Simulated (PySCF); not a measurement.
# C5MnN5 (-3): ligand-field states, spin distribution

Wanted: ligand-field states, spin distribution for C5MnN5 (-3).

Programs: PySCF 2.14.0, with routines of our own; each step states its level. All values are computed. Atoms count from 0.

## (1) The starting structure

11 atoms, charge -3, states of the metal's open shell are computed; geometry from: model start, shaken.

## (2) Optimising the geometry at PBE0-D3(BJ)/def2-SVP

What the job is given:

```
{"job": {"xc": "PBE0", "basis": "def2-SVP", "d3": "d3bj", "grid": 1, "maxiter": 45, "solvent": "water", "kind": "geom"}, "charge": -3, "metal": "Mn", "open_shell": "d5"}
Mn     0.000020     0.004480    -0.004110
C     -0.013360    -0.006820     2.155130
N      0.000900     0.020100     3.327620
C     -0.009310     0.007350    -2.164650
N      0.001580    -0.013960    -3.335440
C      2.180430    -0.020160    -0.006860
N      3.306480    -0.019340    -0.027630
C     -1.088530     1.860260     0.004070
N     -1.665150     2.885390    -0.037750
C     -1.093080    -1.880000     0.001700
N     -1.690450    -2.895360    -0.014680
```

Run with:

```console
$ OMP_NUM_THREADS=1 python lf_run.py task.json out
```

This one command runs all jobs of the session in turn.

Output:

```text
step   0  E = -1614.43115309  max force = 0.117596
step   1  E = -1614.44329363  max force = 0.007226
step   2  E = -1614.44395338  max force = 0.002377
step   3  E = -1614.44414071  max force = 0.002277
step   4  E = -1614.44419988  max force = 0.000918
step   5  E = -1614.44421362  max force = 0.000273
optimisation converged
```

Run time: 4 min. Hardware: 1 thread of Arm Neoverse V2, shared host; peak memory 1.4 GiB.

Relaxation path:

```tsv
step	energy from step 0 (eV)	largest force component (eV/Å)
0	0.0000	6.0470
1	-0.3304	0.3716
2	-0.3483	0.1222
3	-0.3534	0.1171
4	-0.3550	0.0472
5	-0.3554	0.0140
```

Close pairs (by a distance rule), those that changed most:

```tsv
bond	before (Å)	after (Å)	change (Å)
Mn0–C1	2.159	2.355	+0.196
Mn0–C3	2.161	2.354	+0.194
Mn0–C7	2.151	2.216	+0.064
C5–N6	1.126	1.170	+0.043
Mn0–C9	2.179	2.215	+0.036
Mn0–C5	2.181	2.212	+0.032
C9–N10	1.178	1.170	-0.009
C7–N8	1.177	1.170	-0.007
```

The final coordinates are the input of the step that follows.

```tsv
at the end point	value
rotational constants (GHz, main isotopes)	0.769, 0.625, 0.623
⟨S²⟩	8.759
```

## (3) Ligand-field states: state-averaged CASSCF in water

What the job is given:

```
{"job": {"kind": "lf", "basis": {"metal": "x2c-TZVPall", "ligand": "x2c-SVPall"}, "nevpt": true, "solvent": "water"}, "charge": -3, "metal": "Mn", "open_shell": "d5"}
Mn     0.000000     0.000000     0.000000
C     -0.003462    -0.012223     2.354781
N      0.004254    -0.039999     3.525710
C     -0.003719    -0.006865    -2.354348
N     -0.021076    -0.011689    -3.525498
C     -1.105413    -1.916532    -0.002521
N     -1.685656    -2.932011    -0.010125
C      2.215947    -0.004688    -0.005193
N      3.385247    -0.020817    -0.029124
C     -1.110619     1.916116    -0.008342
N     -1.700797     2.925863    -0.022947
```

With the program's defaults for keys left out, this is: state-averaged CASSCF of the metal d shell, SC-NEVPT2 on the averaged canonical orbitals, state-interaction spin-orbit coupling.

Output:

```text
basis functions 188, electrons 93, active (5e, 5o)
stage 1: DIIS on the effective Fock matrix, level shift 0.30
cycle   1  E = -1610.6711912325  dE = -1.611e+03  max|g| = 3.703e+00
cycle   2  E = -1616.7181476728  dE = -6.047e+00  max|g| = 1.874e+00
cycle   3  E = -1617.1837803793  dE = -4.656e-01  max|g| = 1.760e+00
cycle   4  E = -1618.7601103286  dE = -1.576e+00  max|g| = 2.790e-01
cycle   5  E = -1618.9585773548  dE = -1.985e-01  max|g| = 1.655e-01
cycle   6  E = -1618.9924461487  dE = -3.387e-02  max|g| = 8.122e-02
cycle   7  E = -1618.9983076242  dE = -5.861e-03  max|g| = 4.073e-02
cycle   8  E = -1619.0006845785  dE = -2.377e-03  max|g| = 5.034e-02
cycle   9  E = -1619.0030265161  dE = -2.342e-03  max|g| = 2.604e-02
cycle  10  E = -1619.0040213535  dE = -9.948e-04  max|g| = 2.173e-02
cycle  11  E = -1619.0044592417  dE = -4.379e-04  max|g| = 1.000e-02
...
cycle  33  E = -1619.0046714288  dE = -7.639e-09  max|g| = 1.479e-04
cycle  34  E = -1619.0046714348  dE = -5.961e-09  max|g| = 1.459e-04
cycle  35  E = -1619.0046714402  dE = -5.429e-09  max|g| = 1.354e-04
cycle  36  E = -1619.0046714435  dE = -3.290e-09  max|g| = 1.338e-04
cycle  37  E = -1619.0046714470  dE = -3.427e-09  max|g| = 1.291e-04
cycle  38  E = -1619.0046714479  dE = -9.270e-10  max|g| = 1.243e-04
cycle  39  E = -1619.0046714540  dE = -6.104e-09  max|g| = 1.110e-04
cycle  40  E = -1619.0046714566  dE = -2.635e-09  max|g| = 8.726e-05
stage 2: quasi-Newton rotations from the point of smallest gradient
cycle  42  E = -1619.0046714702  dE = -1.360e-08  max|g| = 1.568e-05
cycle  43  E = -1619.0046714707  dE = -4.843e-10  max|g| = 7.012e-06
converged average energy = -1619.0046714707

 mult deg   label        CASSCF/cm-1   NEVPT2/cm-1
   6   1   6S                  0.0           0.0
   4   1   4G              22692.0       16824.0
   4   1   4G              22703.6       16838.6
   4   1   4G              27760.6       23770.1
   4   1   4G              27768.5       23786.2
   4   1   4G              28769.5       25917.1
   4   1   4G              29068.3       26224.2
   4   1   4G              29055.0       26326.1
   4   1   4G              29056.5       26327.6
   4   1   4G              29175.0       26528.4
   2   1   2I              34836.7       27895.0
   2   1   2I              34857.7       27923.7
   4   1   4P              33733.0       29212.6
   4   1   4D              34593.3       29218.4
   4   1   4D              34600.0       29224.5
   2   1   2I              35494.6       29389.4
   2   1   2I              35495.1       29390.3
   4   1   4D              35321.8       30396.4
   4   1   4D              35327.3       30400.7
   2   1   2I              36900.4       31025.3
   2   1   2I              37112.4       31199.1
   2   1   2I              37618.9       31356.3
   2   1   2I              37633.8       31371.1
   4   1   4D              36052.5       31466.9
   2   1   2D              39981.4       32653.7
   2   1   2D              39987.6       32656.7
   4   1   4P              38686.9       35654.9
   4   1   4P              38706.0       35683.5
   2   1   2I              40847.4       37149.5
   2   1   2I              40846.7       37155.9
   2   1   2I              40865.8       37457.2
   2   1   2D              44450.7       38498.0
   2   1   2D              44458.2       38517.0
   2   1   2I              41656.7       38698.3
   2   1   2I              41658.6       38699.0
   2   1   2F              46310.4       38715.6
   2   1   2D              46819.9       40682.1
   2   1   2F              47292.8       40923.4
   2   1   2F              47315.5       40958.0
   2   1   2G              47696.3       41160.6
   2   1   2G              47695.6       41161.1
   2   1   2F              47461.5       41787.1
   2   1   2F              47446.6       41855.4
   4   1   4F              48934.3       42508.4
   4   1   4F              48957.0       42693.4
   4   1   4F              49047.4       42812.5
   2   1   2G              49047.9       43379.9
   2   1   2G              49067.8       43402.0
   2   1   2H              49964.5       44379.8
   2   1   2H              50925.1       45323.2
   2   1   2H              51038.4       45543.2
   2   1   2G              52301.5       46196.8
   2   1   2G              52625.8       46438.7
   2   1   2G              52636.5       46447.2
   4   1   4F              51724.4       47050.7
   4   1   4F              51741.9       47074.5
   2   1   2G              53543.8       47526.8
   2   1   2G              53563.0       47544.3
   4   1   4F              52547.7       47871.7
   4   1   4F              52571.0       47902.5

spin-orbit levels / cm-1
      0.00  x2  6S 1.00
      1.28  x2  6S 1.00
      1.92  x2  6S 1.00
  16747.24  x2  4G 0.54 4G 0.46
  16796.01  x2  4G 0.61 4G 0.38
  16858.84  x2  4G 0.61 4G 0.38
  16927.67  x2  4G 0.54 4G 0.46
  23659.33  x2  4G 0.53 4G 0.46
  23737.27  x2  4G 0.60 4G 0.40
  23815.79  x2  4G 0.60 4G 0.40
  23891.43  x2  4G 0.53 4G 0.46
  25885.00  x2  4G 0.95
  25913.26  x2  4G 0.99
  26206.47  x2  4G 0.93 4G 0.03
  26219.39  x2  4G 0.96
  26304.46  x2  4G 0.62 4G 0.36
  26310.24  x2  4G 0.62 4G 0.37
  26328.54  x2  4G 0.65 4G 0.32
  26332.77  x2  4G 0.65 4G 0.32
  26525.35  x2  4G 1.00
  26526.99  x2  4G 1.00
  27722.97  x2  2I 0.51 2I 0.45
  28140.87  x2  2I 0.52 2I 0.46
  29089.66  x2  4P 0.90 4D 0.05
  29090.02  x2  4P 0.91 4D 0.04
  29131.51  x2  4D 0.51 4D 0.48
  29175.37  x2  4D 0.54 4D 0.45
  29238.28  x2  4D 0.53 4D 0.44
  29290.77  x2  2I 0.46 2I 0.46 4D 0.04
  29313.79  x2  4D 0.47 4D 0.44 2I 0.04
```

Run time: 30 s. Hardware: 1 thread of Arm Neoverse V2, shared host; peak memory 0.86 GiB.

In short:

```tsv
quantity	value
spin-orbit constant ζ	301 cm⁻¹
```

Powder susceptibility:

```tsv
T (K)	χT (cm³ K/mol)	μ(eff)
2	4.303	5.87
5	4.372	5.91
10	4.382	5.92
20	4.385	5.92
30	4.385	5.92
50	4.385	5.92
75	4.386	5.92
100	4.386	5.92
150	4.386	5.92
200	4.386	5.92
250	4.386	5.92
300	4.386	5.92
```

Orbitals, density, ELF and potential are computed afterwards from the orbital file.

The spin density lies nearest to Mn0 95 %.

## (4) Spin distribution: unrestricted DFT, spin states

The job, as its differences from that of step 3:

```diff
@@ -1,2 +1,2 @@
-{"job": {"kind": "lf", "basis": {"metal": "x2c-TZVPall", "ligand": "x2c-SVPall"}, "nevpt": true, "solvent": "water"}, "charge": -3, "metal": "Mn", "open_shell": "d5"}
+{"job": {"kind": "spin", "xc": "BP86"}, "charge": -3, "metal": "Mn", "open_shell": "d5"}
 Mn     0.000000     0.000000     0.000000
```

Level: unrestricted DFT energies of the spin multiplicities at one geometry, beside CASSCF and NEVPT2 of the metal shell.

Output:

```text
multiplicity 6
final grid: 124256 points
cycle   1  E = -1623.2995628033  dE = -7.835e-02  |g| = 1.471e-01  |ddm| = 9.000e-01
cycle   2  E = -1623.1971576089  dE =  1.024e-01  |g| = 5.142e-01  |ddm| = 5.866e-01
cycle   3  E = -1623.3103709995  dE = -1.132e-01  |g| = 6.504e-02  |ddm| = 3.691e-01
cycle   4  E = -1623.3116877185  dE = -1.317e-03  |g| = 4.690e-02  |ddm| = 7.496e-02
cycle   5  E = -1623.3123984452  dE = -7.107e-04  |g| = 7.702e-03  |ddm| = 2.854e-02
cycle   6  E = -1623.3124282271  dE = -2.978e-05  |g| = 1.774e-03  |ddm| = 8.652e-03
cycle   7  E = -1623.3124289490  dE = -7.219e-07  |g| = 1.698e-03  |ddm| = 2.652e-03
cycle   8  E = -1623.3124302988  dE = -1.350e-06  |g| = 4.069e-04  |ddm| = 1.276e-03
cycle   9  E = -1623.3124304581  dE = -1.593e-07  |g| = 1.203e-04  |ddm| = 6.831e-04
converged SCF energy = -1623.3124304581
multiplicity 4
final grid: 124256 points
cycle   1  E = -1623.2618799042  dE = -1.030e-01  |g| = 2.860e-01  |ddm| = 1.067e+00
cycle   2  E = -1621.1132871932  dE =  2.149e+00  |g| = 2.448e+00  |ddm| = 1.404e+00
cycle   3  E = -1623.2797188282  dE = -2.166e+00  |g| = 1.896e-01  |ddm| = 1.147e+00
cycle   4  E = -1623.2852729517  dE = -5.554e-03  |g| = 1.743e-01  |ddm| = 2.056e-01
cycle   5  E = -1623.2964250286  dE = -1.115e-02  |g| = 3.320e-02  |ddm| = 9.026e-02
cycle   6  E = -1623.2968146827  dE = -3.897e-04  |g| = 1.162e-02  |ddm| = 1.596e-02
cycle   7  E = -1623.2968516540  dE = -3.697e-05  |g| = 5.934e-03  |ddm| = 9.895e-03
cycle   8  E = -1623.2968654477  dE = -1.379e-05  |g| = 2.333e-03  |ddm| = 4.167e-03
cycle   9  E = -1623.2968677134  dE = -2.266e-06  |g| = 5.136e-04  |ddm| = 1.792e-03
cycle  10  E = -1623.2968679076  dE = -1.942e-07  |g| = 3.514e-04  |ddm| = 1.051e-03
converged SCF energy = -1623.2968679076
multiplicity 2
final grid: 124256 points
cycle   1  E = -1623.1628256788  dE = -5.729e-02  |g| = 2.808e-01  |ddm| = 1.523e+00
cycle   2  E = -1623.1040178358  dE =  5.881e-02  |g| = 5.410e-01  |ddm| = 1.422e+00
cycle   3  E = -1623.1631275217  dE = -5.911e-02  |g| = 5.030e-01  |ddm| = 6.197e-01
cycle   4  E = -1623.2382764074  dE = -7.515e-02  |g| = 1.934e-01  |ddm| = 2.622e-01
cycle   5  E = -1623.2463699225  dE = -8.094e-03  |g| = 1.147e-01  |ddm| = 1.110e-01
cycle   6  E = -1623.2520111446  dE = -5.641e-03  |g| = 5.064e-02  |ddm| = 1.420e-01
cycle   7  E = -1623.2633953694  dE = -1.138e-02  |g| = 1.123e-01  |ddm| = 6.832e-01
cycle   8  E = -1623.2657976246  dE = -2.402e-03  |g| = 9.284e-02  |ddm| = 6.894e-02
cycle   9  E = -1623.2650520122  dE =  7.456e-04  |g| = 6.450e-02  |ddm| = 2.146e-01
cycle  10  E = -1623.2363126246  dE =  2.874e-02  |g| = 1.975e-01  |ddm| = 9.097e-01
cycle  11  E = -1623.2454113159  dE = -9.099e-03  |g| = 1.602e-01  |ddm| = 3.238e-01
cycle  12  E = -1623.2532217383  dE = -7.810e-03  |g| = 1.315e-01  |ddm| = 1.627e-01
cycle  13  E = -1623.2679352704  dE = -1.471e-02  |g| = 6.593e-02  |ddm| = 4.795e-01
cycle  14  E = -1623.2684214466  dE = -4.862e-04  |g| = 6.677e-02  |ddm| = 1.072e-01
cycle  15  E = -1623.2681986938  dE =  2.228e-04  |g| = 7.969e-02  |ddm| = 3.713e-01
cycle  16  E = -1623.2701416146  dE = -1.943e-03  |g| = 5.186e-02  |ddm| = 2.092e-01
cycle  17  E = -1623.2706755834  dE = -5.340e-04  |g| = 3.890e-02  |ddm| = 9.644e-02
cycle  18  E = -1623.2713547104  dE = -6.791e-04  |g| = 1.843e-02  |ddm| = 4.721e-02
cycle  19  E = -1623.2715443436  dE = -1.896e-04  |g| = 1.203e-02  |ddm| = 3.739e-02
cycle  20  E = -1623.2716334836  dE = -8.914e-05  |g| = 7.408e-03  |ddm| = 4.085e-02
cycle  21  E = -1623.2716466090  dE = -1.313e-05  |g| = 6.274e-03  |ddm| = 1.651e-02
cycle  22  E = -1623.2716667066  dE = -2.010e-05  |g| = 3.665e-03  |ddm| = 1.257e-02
cycle  23  E = -1623.2716739297  dE = -7.223e-06  |g| = 1.272e-03  |ddm| = 4.825e-03
cycle  24  E = -1623.2716757097  dE = -1.780e-06  |g| = 1.571e-03  |ddm| = 4.289e-03
cycle  25  E = -1623.2716777663  dE = -2.057e-06  |g| = 6.447e-04  |ddm| = 2.463e-03
cycle  26  E = -1623.2716788717  dE = -1.105e-06  |g| = 8.017e-04  |ddm| = 2.171e-03
cycle  27  E = -1623.2716794074  dE = -5.357e-07  |g| = 6.512e-04  |ddm| = 1.020e-03
converged SCF energy = -1623.2716794074
```

Run time: 75 s. Hardware: 1 thread of Arm Neoverse V2, shared host; peak memory 1 GiB.

Warnings kept with the result: spin contamination in a lower multiplicity.

## (5) Spin distribution: unrestricted DFT, spin states

The job, as its differences from that of step 4:

```diff
@@ -1,2 +1,2 @@
-{"job": {"kind": "spin", "xc": "BP86"}, "charge": -3, "metal": "Mn", "open_shell": "d5"}
+{"job": {"kind": "spin", "xc": "TPSSh"}, "charge": -3, "metal": "Mn", "open_shell": "d5"}
 Mn     0.000000     0.000000     0.000000
```

With the program's defaults for keys left out, this is: unrestricted DFT energies of the spin multiplicities at one geometry, beside CASSCF and NEVPT2 of the metal shell.

Output:

```text
multiplicity 6
final grid: 124256 points
cycle   1  E = -1623.1539612976  dE = -5.226e-02  |g| = 9.901e-02  |ddm| = 6.379e-01
cycle   2  E = -1623.1364031293  dE =  1.756e-02  |g| = 2.342e-01  |ddm| = 3.352e-01
cycle   3  E = -1623.1596514332  dE = -2.325e-02  |g| = 3.436e-02  |ddm| = 1.802e-01
cycle   4  E = -1623.1602167746  dE = -5.653e-04  |g| = 8.756e-03  |ddm| = 3.759e-02
cycle   5  E = -1623.1602343566  dE = -1.758e-05  |g| = 6.971e-03  |ddm| = 1.012e-02
cycle   6  E = -1623.1602542619  dE = -1.991e-05  |g| = 1.406e-03  |ddm| = 4.974e-03
cycle   7  E = -1623.1602564273  dE = -2.165e-06  |g| = 6.469e-04  |ddm| = 2.624e-03
cycle   8  E = -1623.1602567694  dE = -3.421e-07  |g| = 6.905e-04  |ddm| = 1.091e-03
converged SCF energy = -1623.1602567694
multiplicity 4
final grid: 124256 points
cycle   1  E = -1623.1178765078  dE = -8.203e-02  |g| = 1.351e-01  |ddm| = 7.435e-01
cycle   2  E = -1623.0182146999  dE =  9.966e-02  |g| = 5.642e-01  |ddm| = 4.646e-01
cycle   3  E = -1623.1263846505  dE = -1.082e-01  |g| = 5.726e-02  |ddm| = 2.969e-01
cycle   4  E = -1623.1272595665  dE = -8.749e-04  |g| = 4.829e-02  |ddm| = 7.023e-02
cycle   5  E = -1623.1280987316  dE = -8.392e-04  |g| = 1.048e-02  |ddm| = 2.912e-02
cycle   6  E = -1623.1281603177  dE = -6.159e-05  |g| = 3.552e-03  |ddm| = 1.242e-02
cycle   7  E = -1623.1281693247  dE = -9.007e-06  |g| = 2.409e-03  |ddm| = 5.946e-03
cycle   8  E = -1623.1281726934  dE = -3.369e-06  |g| = 7.007e-04  |ddm| = 2.302e-03
cycle   9  E = -1623.1281736085  dE = -9.152e-07  |g| = 4.947e-04  |ddm| = 2.090e-03
converged SCF energy = -1623.1281736085
multiplicity 2
final grid: 124256 points
cycle   1  E = -1623.0734702835  dE = -8.896e-02  |g| = 8.792e-02  |ddm| = 7.152e-01
cycle   2  E = -1623.0529745249  dE =  2.050e-02  |g| = 2.542e-01  |ddm| = 3.102e-01
cycle   3  E = -1623.0772034217  dE = -2.423e-02  |g| = 8.557e-02  |ddm| = 1.662e-01
cycle   4  E = -1623.0786788410  dE = -1.475e-03  |g| = 5.793e-02  |ddm| = 6.864e-02
cycle   5  E = -1623.0797221031  dE = -1.043e-03  |g| = 1.111e-02  |ddm| = 2.774e-02
cycle   6  E = -1623.0797750449  dE = -5.294e-05  |g| = 2.795e-03  |ddm| = 1.021e-02
cycle   7  E = -1623.0797843024  dE = -9.257e-06  |g| = 2.095e-03  |ddm| = 5.273e-03
cycle   8  E = -1623.0797944461  dE = -1.014e-05  |g| = 1.500e-03  |ddm| = 4.096e-03
cycle   9  E = -1623.0797813398  dE =  1.311e-05  |g| = 1.053e-03  |ddm| = 6.618e-03
cycle  10  E = -1623.0797763149  dE =  5.025e-06  |g| = 5.150e-04  |ddm| = 6.984e-03
cycle  11  E = -1623.0797763515  dE = -3.661e-08  |g| = 4.103e-04  |ddm| = 9.237e-04
converged SCF energy = -1623.0797763515
```

Wall time 1.9 min (1 thread of Arm Neoverse V2, shared host); peak memory 1 GiB.

## (6) Spin distribution: unrestricted DFT, spin states

The job, as its differences from that of step 5:

```diff
@@ -1,2 +1,2 @@
-{"job": {"kind": "spin", "xc": "TPSSh"}, "charge": -3, "metal": "Mn", "open_shell": "d5"}
+{"job": {"kind": "spin", "xc": "B3LYP"}, "charge": -3, "metal": "Mn", "open_shell": "d5"}
 Mn     0.000000     0.000000     0.000000
```

With the program's defaults for keys left out, this is: unrestricted DFT energies of the spin multiplicities at one geometry, beside CASSCF and NEVPT2 of the metal shell.

Output:

```text
multiplicity 6
final grid: 124256 points
cycle   1  E = -1623.1546322739  dE = -5.387e-02  |g| = 1.082e-01  |ddm| = 7.339e-01
cycle   2  E = -1623.1497609741  dE =  4.871e-03  |g| = 1.763e-01  |ddm| = 3.196e-01
cycle   3  E = -1623.1602854440  dE = -1.052e-02  |g| = 4.995e-02  |ddm| = 1.522e-01
cycle   4  E = -1623.1613437141  dE = -1.058e-03  |g| = 1.009e-02  |ddm| = 4.119e-02
cycle   5  E = -1623.1613883920  dE = -4.468e-05  |g| = 5.722e-03  |ddm| = 9.389e-03
cycle   6  E = -1623.1614019855  dE = -1.359e-05  |g| = 1.083e-03  |ddm| = 4.701e-03
cycle   7  E = -1623.1614041808  dE = -2.195e-06  |g| = 4.732e-04  |ddm| = 2.549e-03
cycle   8  E = -1623.1614048915  dE = -7.107e-07  |g| = 3.670e-04  |ddm| = 1.845e-03
converged SCF energy = -1623.1614048915
multiplicity 4
final grid: 124256 points
cycle   1  E = -1623.1137280743  dE = -7.826e-02  |g| = 1.355e-01  |ddm| = 7.977e-01
cycle   2  E = -1623.0772140109  dE =  3.651e-02  |g| = 3.828e-01  |ddm| = 3.873e-01
cycle   3  E = -1623.1229537717  dE = -4.574e-02  |g| = 5.382e-02  |ddm| = 2.212e-01
cycle   4  E = -1623.1242413232  dE = -1.288e-03  |g| = 2.162e-02  |ddm| = 5.731e-02
cycle   5  E = -1623.1243982705  dE = -1.569e-04  |g| = 1.356e-02  |ddm| = 1.993e-02
cycle   6  E = -1623.1245268322  dE = -1.286e-04  |g| = 4.229e-03  |ddm| = 1.684e-02
cycle   7  E = -1623.1245530985  dE = -2.627e-05  |g| = 2.131e-03  |ddm| = 1.030e-02
cycle   8  E = -1623.1245585053  dE = -5.407e-06  |g| = 1.372e-03  |ddm| = 3.946e-03
cycle   9  E = -1623.1245625408  dE = -4.035e-06  |g| = 6.715e-04  |ddm| = 5.157e-03
cycle  10  E = -1623.1245632070  dE = -6.662e-07  |g| = 2.807e-04  |ddm| = 2.124e-03
converged SCF energy = -1623.1245632070
multiplicity 2
final grid: 124256 points
cycle   1  E = -1623.0673137262  dE = -8.283e-02  |g| = 9.632e-02  |ddm| = 7.777e-01
cycle   2  E = -1623.0603690053  dE =  6.945e-03  |g| = 2.002e-01  |ddm| = 2.952e-01
cycle   3  E = -1623.0725821180  dE = -1.221e-02  |g| = 7.955e-02  |ddm| = 1.433e-01
cycle   4  E = -1623.0746784200  dE = -2.096e-03  |g| = 2.857e-02  |ddm| = 5.875e-02
cycle   5  E = -1623.0749098437  dE = -2.314e-04  |g| = 1.108e-02  |ddm| = 1.665e-02
cycle   6  E = -1623.0749735209  dE = -6.368e-05  |g| = 2.348e-03  |ddm| = 1.040e-02
cycle   7  E = -1623.0749773207  dE = -3.800e-06  |g| = 1.156e-03  |ddm| = 3.549e-03
cycle   8  E = -1623.0749780901  dE = -7.694e-07  |g| = 5.113e-04  |ddm| = 1.063e-03
converged SCF energy = -1623.0749780901
```

Wall time 65 s (1 thread of Arm Neoverse V2, shared host); peak memory 1 GiB.

[end of part 1 of 2]
